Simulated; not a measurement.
# CrO2: energy against volume, part 2 of 4

The task, for CrO2: follow energy and moments against volume.

DFT PBE, scalar-relativistic, plane waves, PAW.

## Step 4: V/V0 = 0.92, start: antiferromagnetic, doubled cell, propagation vector (0, 0, 1/2)

input.yaml

```yaml
crystal:
  lattice:
    - [2.8144014888, 0.0, 0.0]
    - [-1.4072007444, 2.4373431857, 0.0]
    - [0.0, 0.0, 10.3933318636]
  atoms:
    - { symbol: Cr, position: [1.0, 0.0, 1.0], spin: 3.0 }
    - { symbol: O, position: [0.3333333333, 0.6666666667, 0.0887134882] }
    - { symbol: O, position: [0.6666666667, 0.3333333333, 0.4112865118] }
    - { symbol: Cr, position: [1.0, 0.0, 0.5], spin: -3.0 }
    - { symbol: O, position: [0.3333333333, 0.6666666667, 0.5887134882] }
    - { symbol: O, position: [0.6666666667, 0.3333333333, 0.9112865118] }
basis:
  ecutwfc: 420
kpoints:
  mp_grid: { grid: [18, 18, 4] }
hamiltonian:
  xc: pbe
scf:
  occupations: { method: gaussian, width: 0.1 }
  lower_state_search: "off"
output:
  forces: true
  stress: true
  eigenvalues: true
  populations: true
magnetization:
  spin_polarized: true
```

On the command line:

```sh
dft run input.yaml --threads 1 --pin off --max-ram 2560MiB --backend cpu --events-out ev --progress --plain --runs-dir out
```

Log:

```text
Warning: RAYON_NUM_THREADS=1 ignored (pool sized by the plan → 1); use --threads N
Engine: dft, aarch64-unknown-linux-gnu
Pseudopotentials: kind: paw
Pseudopotential: Cr, paw, valence charge 14, recommended cutoff 420 eV (normal), Cr.paw
Pseudopotential: O, paw, valence charge 6, recommended cutoff 420 eV (normal), O.paw
Functional definition: PBE
  parameter kappa = 0.804
  parameter beta = 0.06672455060314922
  exchange = pbe_x(kappa = kappa, mu = beta*pi^2/3)
  correlation = pbe_c(beta = beta)
Crystal: 6 atoms, lattice volume = 71.295 Å³
Basis set: ecut = 420 eV, 1427 PW (Γ), exchange–correlation on 40×40×144 points (8 copies of the dense FFT grid, shifted against one another)
Bands: 35, of which v1, the nominal top of the filled ones, is band 26 counted from 1 (25 counted from 0)
Symmetry: 12 space group operations
Space group: P-3m1 (ITA 164), of the structure as read, at distance tolerance 4.1e-5 Å
Magnetic group: BNS 164.90 (UNI 1320), of the structure as read, at distance tolerance 4.1e-5 Å
k-points: 138 of 1296
Non-local potential: Cr, projectors of the file, l = 0: 3, l = 1: 2, l = 2: 3, l = 3: 1
Non-local potential: O, projectors of the file, l = 0: 2, l = 1: 2, l = 2: 1
PAW form: soft (Blöchl's): semilocal exchange-correlation on the pseudo side does not see the compensation charge
PAW one-centre angular grid: Cr, 590 points (default); XC on 64 Gauss nodes
PAW one-centre angular grid: O, 110 points (default); XC on 64 Gauss nodes
Initial density: superposition of atomic densities (chi_scale 0.1, normalization cell, long waves kept (reshape's long-wave potential 0.20 eV rms))
Starting moments: Σ|m| = 6 μB on 2 of 6 sites
Starting magnetic order: antiferromagnet; a translation exchanges its spin sublattices: spin-degenerate at every k-point
Initial wavefunctions: pseudopotential atomic-orbital guess
Functional: x = pbe(κ = 0.804, μ = 0.2195149727645171), c = pbe(β = 0.06672455060314922)
SCF iter   1: F=—  HF=-9025.639428 eV  |F-HF|=—  |Δ(HF+E_count)|=         —  Δρ=4.57e-2 (↑4.57e-2 ↓4.57e-2)  dr2=3.78e0  dr2_m=5.06e-1  M=0.000 μB ∫|m|=4.500 μB  β_m=0.30  ethr=3.10e-3  ⟨swp⟩=6.3  Hψ=20056  notcnv=0
preconditioner: auto → none  [metal: Δε(μ)=0.000 eV  Ē_g=11.160 eV  σ=0.100 eV  W_gap=0.00  n_scr=14 (ndim 8)  ℏωp=26.4 eV  f_vac=0.207  D(μ)=3.34/eV (n_scr^D=38)  sad-step TF]
SCF iter   2: F=—  HF=-9025.489805 eV  |F-HF|=—  |Δ(HF+E_count)|=   1.50e-1  Δρ=2.88e-2 (↑2.88e-2 ↓2.88e-2)  dr2=1.26e0  dr2_m=3.23e-1  M=0.000 μB ∫|m|=4.583 μB  β_m=0.30  ethr=3.10e-3  ⟨swp⟩=2.7  Hψ=8568  notcnv=0  defer=138
Mixer restart at iter 2: flushing history
spin-set hold released at iteration 2 (the charge has settled, or the pull on large starting moments outlasts its swing): the magnetisation degrees of freedom join the quasi-Newton model from the next iteration; the mixer history was flushed
SCF iter   3: F=—  HF=-9025.369504 eV  |F-HF|=—  |Δ(HF+E_count)|=   1.20e-1  Δρ=2.08e-2 (↑2.08e-2 ↓2.08e-2)  dr2=3.51e-1  dr2_m=1.80e-1  M=0.000 μB ∫|m|=4.500 μB  β_m=0.49  ethr=2.42e-3  ⟨swp⟩=2.3  Hψ=7887  notcnv=0  defer=138
SCF iter   4: F=—  HF=-9025.635658 eV  |F-HF|=—  |Δ(HF+E_count)|=   2.66e-1  Δρ=1.78e-2 (↑1.78e-2 ↓1.78e-2)  dr2=7.85e-1  dr2_m=1.34e-2  M=0.000 μB ∫|m|=4.425 μB  β_m=0.39  ethr=6.76e-4  ⟨swp⟩=3.1  Hψ=9637  notcnv=0  defer=138
SCF iter   5: F=—  HF=-9025.547075 eV  |F-HF|=—  |Δ(HF+E_count)|=   8.86e-2  Δρ=7.93e-3 (↑7.93e-3 ↓7.93e-3)  dr2=1.11e-1  dr2_m=1.81e-2  M=0.000 μB ∫|m|=4.354 μB  β_m=0.40  ethr=6.76e-4  ⟨swp⟩=2.4  Hψ=8646  notcnv=0  defer=138
SCF iter   6: F=—  HF=-9025.551053 eV  |F-HF|=—  |Δ(HF+E_count)|=   3.98e-3  Δρ=2.66e-3 (↑2.66e-3 ↓2.66e-3)  dr2=8.06e-3  dr2_m=2.93e-3  M=0.000 μB ∫|m|=4.314 μB  β_m=0.68  ethr=2.14e-4  ⟨swp⟩=2.0  Hψ=6500  notcnv=0  defer=138
SCF iter   7: F=—  HF=-9025.552542 eV  |F-HF|=—  |Δ(HF+E_count)|=   1.49e-3  Δρ=6.32e-4 (↑6.32e-4 ↓6.32e-4)  dr2=6.51e-5  dr2_m=2.36e-4  M=0.000 μB ∫|m|=4.278 μB  β_m=0.74  ethr=1.55e-5  ⟨swp⟩=2.1  Hψ=6734  notcnv=0  defer=138
SCF iter   8: F=—  HF=-9025.552672 eV  |F-HF|=—  |Δ(HF+E_count)|=   1.30e-4  Δρ=1.51e-4 (↑1.51e-4 ↓1.51e-4)  dr2=1.59e-5  dr2_m=1.00e-5  M=0.000 μB ∫|m|=4.264 μB  β_m=0.78  ethr=1.25e-7  ⟨swp⟩=2.9  Hψ=9528  notcnv=0  defer=138
SCF iter   9: F=—  HF=-9025.552719 eV  |F-HF|=—  |Δ(HF+E_count)|=   4.70e-5  Δρ=2.78e-5 (↑2.78e-5 ↓2.78e-5)  dr2=7.92e-7  dr2_m=1.61e-7  M=0.000 μB ∫|m|=4.261 μB  β_m=0.78  ethr=3.05e-8  ⟨swp⟩=2.0  Hψ=7238  notcnv=0  defer=138
SCF iter  10: F=-9025.552719 eV  HF=-9025.552719 eV  |F-HF|=3.85e-9  |Δ(HF+E_count)|=   5.30e-8  Δρ=5.76e-6 (↑5.76e-6 ↓5.76e-6)  dr2=1.55e-8  dr2_m=1.54e-8  M=0.000 μB ∫|m|=4.261 μB  ethr=1.92e-10  ⟨swp⟩=10.3  Hψ=24412  notcnv=0
SCF 1 converged in 10 iterations: F = -9025.552719 eV  dr2 = 1.55e-8
SCF converged after 10 iterations
Magnetization: 0.0000 μB (26.0000 up, 26.0000 down)
Absolute magnetization: 4.2622 μB (∫|ρ↑−ρ↓|, with the PAW one-centre terms)
Spin contamination: 1.9958 ħ² per cell (⟨S²⟩ above its minimum at these occupations)
Per-site moments (μB) at R_I (Å): [(1.6626168740867742, 0.7706602071154005), (-0.021641921666631782, 0.7706602071154006), (0.021641921666631772, 0.7706602071154006), (-1.6626168740867737, 0.7706602071154006), (0.02164192166663184, 0.7706602071154006), (-0.021641921666631748, 0.7706602071154005)]
Free energy (F): -9025.552719 eV
Harris-Foulkes:  -9025.552719 eV  (|F-HF|=3.85e-9)
Internal energy: -9025.535836 eV  (E = F + TS)
E sigma→0 (E₀):  -9025.544277 eV
Entropy (-TS):   -0.016884 eV (-2.814 meV/atom)
Fermi energy:    7.250030 eV
--- Per-component energies (eV) ---
  E_band       = -699.393483
  E_kinetic    = 1386.762632
  E_local      = -7319.958129  (includes V_loc(G=0)·N_el)
  E_nonlocal   = 348.918058
  E_hartree    = 3115.855092
  E_xc         = -574.147619
  E_vxc        = -732.540362  (∫ρ·V_xc dr)
  E_paw        = -3019.143800  (= ΣΔE_a)
  E_vpaw       = -614.303129  (= ΣTr[D̂ρ^β])
  E_aug_tail   = 0.010476  (compensation charges beyond the density's cutoff)
  E_ewald      = -2963.832546
  E_smearing   = -0.016884  (= −TS)
  E_closure    = 0.000000  (closes the sum)
  Σ components = -9025.552719   (vs F -9025.552719, Δ=0.00e0)
--- Forces (eV/Å), atoms counted from 1 ---
  atom   1  Cr     0.00000000     0.00000000     0.00000000
  atom   2  O      0.00000000    -0.00000000     1.37426957
  atom   3  O     -0.00000000     0.00000000    -1.37426957
  atom   4  Cr     0.00000000    -0.00000000     0.00000000
  atom   5  O      0.00000000    -0.00000000     1.37426957
  atom   6  O     -0.00000000     0.00000000    -1.37426957
  max |Σ_I F_I| component: 1.85e-17 eV/Å
--- Stress (GPa, compression-positive) ---
       19.604134      -0.000000       0.000000
       -0.000000      19.604134       0.000000
        0.000000       0.000000      11.580399
  P = ⅓ Tr σ = 16.9296 GPa (169.296 kbar)
--- Band table (eV; the first three rows and the last of 276) ---
  k-point 0 ↑: bands = ["-66.2555", "-64.0675", "-37.5785", "-37.4624", "-37.4624", "-35.4117", "-35.3402", "-35.3402", "-13.0400", "-12.9868", "-10.6981", "-10.6510", "0.7244", "0.8378", "0.8378", "1.3155", "1.3220", "1.3220", "4.3928", "5.0002", "5.2724", "5.2724", "5.2944", "5.2944", "5.7971", "5.7971", "8.0568", "8.1183", "8.1183", "9.9163", "11.2651", "11.2651", "12.1501", "12.1501", "13.7618"]
  k-point 1 ↑: bands = ["-66.2555", "-64.0675", "-37.5785", "-37.4624", "-37.4624", "-35.4117", "-35.3402", "-35.3402", "-13.0385", "-12.9884", "-10.6912", "-10.6579", "0.7430", "0.8380", "0.8380", "1.2870", "1.3222", "1.3222", "4.4837", "4.9132", "5.2732", "5.2732", "5.2944", "5.2944", "5.7971", "5.7971", "8.0615", "8.1183", "8.1183", "9.9180", "11.2653", "11.2653", "12.1503", "12.1503", "13.9048"]
  k-point 2 ↑: bands = ["-66.2555", "-64.0675", "-37.5785", "-37.4624", "-37.4624", "-35.4117", "-35.3402", "-35.3402", "-13.0368", "-12.9901", "-10.6749", "-10.6741", "0.7634", "0.8380", "0.8380", "1.2565", "1.3222", "1.3222", "4.6761", "4.7230", "5.2735", "5.2735", "5.2940", "5.2940", "5.7971", "5.7971", "8.0661", "8.1183", "8.1183", "9.9196", "11.2653", "11.2653", "12.1502", "12.1502", "14.2467"]
  k-point 137 ↓: bands = ["-66.2061", "-64.0135", "-37.7015", "-37.7015", "-37.5057", "-35.6086", "-35.6086", "-35.3245", "-11.2015", "-11.2015", "-11.1858", "-11.1858", "0.8196", "0.8196", "1.2512", "1.2512", "1.8354", "2.0074", "3.4327", "3.4327", "3.7320", "3.7320", "3.9084", "3.9776", "6.0864", "7.4210", "7.4210", "8.3565", "9.4837", "9.4837", "10.4736", "10.4736", "11.4743", "11.4743", "19.7977"]
--- Löwdin populations: 6 sites ---
  site symbol       q [e]    m [muB]
     0     Cr     12.7305     2.0046
     1      O      6.5699    -0.0199
     2      O      6.5699     0.0199
     3     Cr     12.7305    -2.0046
     4      O      6.5699     0.0199
     5      O      6.5699    -0.0199
  spilling = 0.004987 (of n_electrons = 52.000000)
```

Run time: 28 s. Hardware: 1 thread of Arm Neoverse V2, shared host; peak memory 0.62 GiB.

This run gives -1504.2574 eV/atom at zero smearing, pressure 16.93 GPa, largest force 1.374 eV/Å and no gap on the mesh. Site moments in spheres: Cr +1.66, Cr -1.66 μB; cell moment 0.00 μB.

## Step 5: V/V0 = 0.96, start: antiferromagnetic, doubled cell, propagation vector (0, 0, 1/2)

Changes to input.yaml since step 4:

```diff
@@ -2,5 +2,5 @@
   lattice:
-    - [2.8144014888, 0.0, 0.0]
-    - [-1.4072007444, 2.4373431857, 0.0]
-    - [0.0, 0.0, 10.3933318636]
+    - [2.8546126571, 0.0, 0.0]
+    - [-1.4273063286, 2.472167079, 0.0]
+    - [0.0, 0.0, 10.5418280957]
   atoms:
```

On the command line:

```sh
dft run input.yaml --threads 1 --pin off --max-ram 2560MiB --backend cpu --events-out ev --progress --plain --runs-dir out
```

Log:

```text
Warning: RAYON_NUM_THREADS=1 ignored (pool sized by the plan → 1); use --threads N
[... 9 set-up lines as earlier in the session ...]
Crystal: 6 atoms, lattice volume = 74.395 Å³
Basis set: ecut = 420 eV, 1463 PW (Γ), exchange–correlation on 40×40×144 points (8 copies of the dense FFT grid, shifted against one another)
Bands: 35, of which v1, the nominal top of the filled ones, is band 26 counted from 1 (25 counted from 0)
[... 1 set-up line as earlier in the session ...]
Space group: P-3m1 (ITA 164), of the structure as read, at distance tolerance 4.2e-5 Å
Magnetic group: BNS 164.90 (UNI 1320), of the structure as read, at distance tolerance 4.2e-5 Å
k-points: 138 of 1296
[... 5 set-up lines as earlier in the session ...]
Initial density: superposition of atomic densities (chi_scale 0.1, normalization cell, long waves kept (reshape's long-wave potential 0.21 eV rms))
Starting moments: Σ|m| = 6 μB on 2 of 6 sites
Starting magnetic order: antiferromagnet; a translation exchanges its spin sublattices: spin-degenerate at every k-point
[... 2 set-up lines as earlier in the session ...]
SCF iter   1: F=—  HF=-9025.744841 eV  |F-HF|=—  |Δ(HF+E_count)|=         —  Δρ=4.30e-2 (↑4.30e-2 ↓4.30e-2)  dr2=3.44e0  dr2_m=4.85e-1  M=0.000 μB ∫|m|=4.593 μB  β_m=0.30  ethr=3.10e-3  ⟨swp⟩=6.3  Hψ=19971  notcnv=0
preconditioner: auto → none  [metal: Δε(μ)=0.010 eV  Ē_g=10.825 eV  σ=0.100 eV  W_gap=0.06  n_scr=14 (ndim 8)  ℏωp=25.8 eV  f_vac=0.217  D(μ)=3.54/eV (n_scr^D=38)  sad-step TF]
SCF iter   2: F=—  HF=-9025.674909 eV  |F-HF|=—  |Δ(HF+E_count)|=   6.99e-2  Δρ=2.73e-2 (↑2.73e-2 ↓2.73e-2)  dr2=1.14e0  dr2_m=3.02e-1  M=0.000 μB ∫|m|=4.697 μB  β_m=0.30  ethr=3.10e-3  ⟨swp⟩=2.2  Hψ=7577  notcnv=0  defer=138
Mixer restart at iter 2: flushing history
spin-set hold released at iteration 2 (the charge has settled, or the pull on large starting moments outlasts its swing): the magnetisation degrees of freedom join the quasi-Newton model from the next iteration; the mixer history was flushed
SCF iter   3: F=—  HF=-9025.598870 eV  |F-HF|=—  |Δ(HF+E_count)|=   7.60e-2  Δρ=2.00e-2 (↑2.00e-2 ↓2.00e-2)  dr2=3.44e-1  dr2_m=1.67e-1  M=0.000 μB ∫|m|=4.612 μB  β_m=0.50  ethr=2.20e-3  ⟨swp⟩=2.2  Hψ=7648  notcnv=0  defer=138
SCF iter   4: F=—  HF=-9025.919662 eV  |F-HF|=—  |Δ(HF+E_count)|=   3.21e-1  Δρ=2.08e-2 (↑2.08e-2 ↓2.08e-2)  dr2=1.20e0  dr2_m=1.19e-2  M=0.000 μB ∫|m|=4.572 μB  β_m=0.38  ethr=6.61e-4  ⟨swp⟩=2.9  Hψ=10240  notcnv=0  defer=138
SCF iter   5: F=—  HF=-9025.780089 eV  |F-HF|=—  |Δ(HF+E_count)|=   1.40e-1  Δρ=7.58e-3 (↑7.58e-3 ↓7.58e-3)  dr2=1.11e-1  dr2_m=1.67e-2  M=0.000 μB ∫|m|=4.463 μB  β_m=0.40  ethr=6.61e-4  ⟨swp⟩=2.9  Hψ=8932  notcnv=0  defer=138
SCF iter   6: F=—  HF=-9025.784341 eV  |F-HF|=—  |Δ(HF+E_count)|=   4.25e-3  Δρ=2.26e-3 (↑2.26e-3 ↓2.26e-3)  dr2=4.69e-3  dr2_m=2.51e-3  M=0.000 μB ∫|m|=4.423 μB  β_m=0.62  ethr=2.14e-4  ⟨swp⟩=2.0  Hψ=6758  notcnv=0  defer=138
SCF iter   7: F=—  HF=-9025.785936 eV  |F-HF|=—  |Δ(HF+E_count)|=   1.59e-3  Δρ=6.84e-4 (↑6.84e-4 ↓6.84e-4)  dr2=6.69e-5  dr2_m=2.86e-4  M=0.000 μB ∫|m|=4.386 μB  β_m=0.72  ethr=9.03e-6  ⟨swp⟩=2.0  Hψ=6633  notcnv=0  defer=138
SCF iter   8: F=—  HF=-9025.786095 eV  |F-HF|=—  |Δ(HF+E_count)|=   1.59e-4  Δρ=1.48e-4 (↑1.48e-4 ↓1.48e-4)  dr2=5.14e-6  dr2_m=1.32e-5  M=0.000 μB ∫|m|=4.367 μB  β_m=0.80  ethr=1.29e-7  ⟨swp⟩=2.7  Hψ=8660  notcnv=0  defer=138
SCF iter   9: F=—  HF=-9025.786157 eV  |F-HF|=—  |Δ(HF+E_count)|=   6.21e-5  Δρ=2.32e-5 (↑2.32e-5 ↓2.32e-5)  dr2=4.40e-7  dr2_m=1.61e-7  M=0.000 μB ∫|m|=4.364 μB  β_m=0.81  ethr=9.88e-9  ⟨swp⟩=3.3  Hψ=10754  notcnv=0  defer=138
iter 10 met the thresholds in force, and the SCF goes on: an eigenvalue changes by 0.85 meV, over its tolerance of 0.50 meV (output.eigenvalues, Limitations)
SCF iter  10: F=-9025.786157 eV  HF=-9025.786157 eV  |F-HF|=3.00e-8  |Δ(HF+E_count)|=   5.65e-8  Δρ=7.12e-6 (↑7.12e-6 ↓7.12e-6)  dr2=4.49e-8  dr2_m=1.85e-8  M=0.000 μB ∫|m|=4.364 μB  β_m=0.82  ethr=1.92e-10  ⟨swp⟩=12.3  Hψ=22188  notcnv=0
SCF iter  11: F=-9025.786157 eV  HF=-9025.786157 eV  |F-HF|=7.08e-9  |Δ(HF+E_count)|=   8.17e-9  Δρ=2.10e-6 (↑2.10e-6 ↓2.10e-6)  dr2=8.42e-9  dr2_m=1.08e-9  M=0.000 μB ∫|m|=4.364 μB  ethr=8.63e-11  ⟨swp⟩=2.1  Hψ=16925  notcnv=0
SCF 1 converged in 11 iterations: F = -9025.786157 eV  dr2 = 8.42e-9
SCF converged after 11 iterations
an eigenvalue changed by more than its tolerance at an iteration that met the thresholds in force, so the SCF went on 1 time: the last check found none over its tolerance
Magnetization: 0.0000 μB (26.0000 up, 26.0000 down)
Absolute magnetization: 4.3649 μB (∫|ρ↑−ρ↓|, with the PAW one-centre terms)
Spin contamination: 2.0052 ħ² per cell (⟨S²⟩ above its minimum at these occupations)
Per-site moments (μB) at R_I (Å): [(1.7026542862530392, 0.7816711262842231), (-0.036669223884110015, 0.7816711262842231), (0.03666922388410991, 0.7816711262842232), (-1.7026542862530398, 0.7816711262842232), (0.03666922388411001, 0.7816711262842232), (-0.036669223884109925, 0.7816711262842232)]
Free energy (F): -9025.786157 eV
Harris-Foulkes:  -9025.786157 eV  (|F-HF|=7.08e-9)
Internal energy: -9025.768475 eV  (E = F + TS)
E sigma→0 (E₀):  -9025.777316 eV
Entropy (-TS):   -0.017682 eV (-2.947 meV/atom)
Fermi energy:    6.570780 eV
--- Per-component energies (eV) ---
  E_band       = -724.417843
  E_kinetic    = 1380.853094
  E_local      = -7373.358544  (includes V_loc(G=0)·N_el)
  E_nonlocal   = 347.610993
  E_hartree    = 3131.821559
  E_xc         = -572.717559
  E_vxc        = -730.557782  (∫ρ·V_xc dr)
  E_paw        = -3017.905917  (= ΣΔE_a)
  E_vpaw       = -612.625047  (= ΣTr[D̂ρ^β])
  E_aug_tail   = 0.010764  (compensation charges beyond the density's cutoff)
  E_ewald      = -2922.082864
  E_smearing   = -0.017682  (= −TS)
  E_closure    = -0.000000  (closes the sum)
  Σ components = -9025.786157   (vs F -9025.786157, Δ=0.00e0)
--- Forces (eV/Å), atoms counted from 1 ---
  atom   1  Cr     0.00000000     0.00000000     0.00000000
  atom   2  O     -0.00000000     0.00000000     0.63010802
  atom   3  O      0.00000000     0.00000000    -0.63010802
  atom   4  Cr    -0.00000000    -0.00000000     0.00000000
  atom   5  O     -0.00000000     0.00000000     0.63010802
  atom   6  O      0.00000000    -0.00000000    -0.63010802
  max |Σ_I F_I| component: 1.85e-17 eV/Å
--- Stress (GPa, compression-positive) ---
        8.726391      -0.000000      -0.000000
       -0.000000       8.726391       0.000000
        0.000000       0.000000       5.195035
  P = ⅓ Tr σ = 7.5493 GPa (75.493 kbar)
--- Band table (eV; the first three rows and the last of 276) ---
  k-point 0 ↑: bands = ["-66.8724", "-64.6513", "-38.1884", "-38.0819", "-38.0819", "-35.9816", "-35.9294", "-35.9294", "-13.3200", "-13.2905", "-11.1578", "-11.1055", "0.4135", "0.5258", "0.5258", "0.9756", "1.0028", "1.0028", "3.9660", "4.5325", "4.7274", "4.7274", "4.7743", "4.7743", "5.1993", "5.1993", "7.3320", "7.5543", "7.5543", "9.2132", "10.4189", "10.4189", "11.3115", "11.3115", "13.0051"]
  k-point 1 ↑: bands = ["-66.8724", "-64.6513", "-38.1884", "-38.0819", "-38.0819", "-35.9816", "-35.9294", "-35.9294", "-13.3176", "-13.2930", "-11.1534", "-11.1098", "0.4295", "0.5258", "0.5258", "0.9509", "1.0028", "1.0028", "4.0488", "4.4520", "4.7277", "4.7277", "4.7743", "4.7743", "5.1993", "5.1993", "7.3360", "7.5544", "7.5544", "9.2146", "10.4189", "10.4189", "11.3115", "11.3115", "13.1465"]
  k-point 2 ↑: bands = ["-66.8724", "-64.6513", "-38.1884", "-38.0819", "-38.0819", "-35.9816", "-35.9294", "-35.9294", "-13.3146", "-13.2961", "-11.1479", "-11.1152", "0.4470", "0.5258", "0.5258", "0.9247", "1.0028", "1.0028", "4.2132", "4.2893", "4.7276", "4.7276", "4.7740", "4.7740", "5.1993", "5.1993", "7.3397", "7.5543", "7.5543", "9.2160", "10.4189", "10.4189", "11.3114", "11.3114", "13.4803"]
  k-point 137 ↓: bands = ["-66.8321", "-64.6073", "-38.2833", "-38.2833", "-38.1282", "-36.1563", "-36.1563", "-35.9090", "-11.6135", "-11.6135", "-11.5969", "-11.5969", "0.4961", "0.4961", "0.9112", "0.9112", "1.4277", "1.5810", "2.9929", "2.9929", "3.2785", "3.2785", "3.4354", "3.4800", "5.4699", "6.7318", "6.7318", "7.7770", "8.8193", "8.8193", "9.6443", "9.6443", "10.6545", "10.6545", "19.0666"]
--- Löwdin populations: 6 sites ---
  site symbol       q [e]    m [muB]
     0     Cr     12.7159     2.0402
     1      O      6.5765    -0.0383
     2      O      6.5765     0.0383
     3     Cr     12.7159    -2.0402
     4      O      6.5765     0.0383
     5      O      6.5765    -0.0383
  spilling = 0.005041 (of n_electrons = 52.000000)
```

Run time: 32 s. Hardware: 1 thread of Arm Neoverse V2, shared host; peak memory 0.63 GiB.

Result: -1504.2962 eV/atom at zero smearing, pressure 7.55 GPa, largest force 0.630 eV/Å and no gap on the mesh. Site moments in spheres: Cr +1.70, Cr -1.70 μB; cell moment 0.00 μB.

(Part 2 of 4 ends here.)
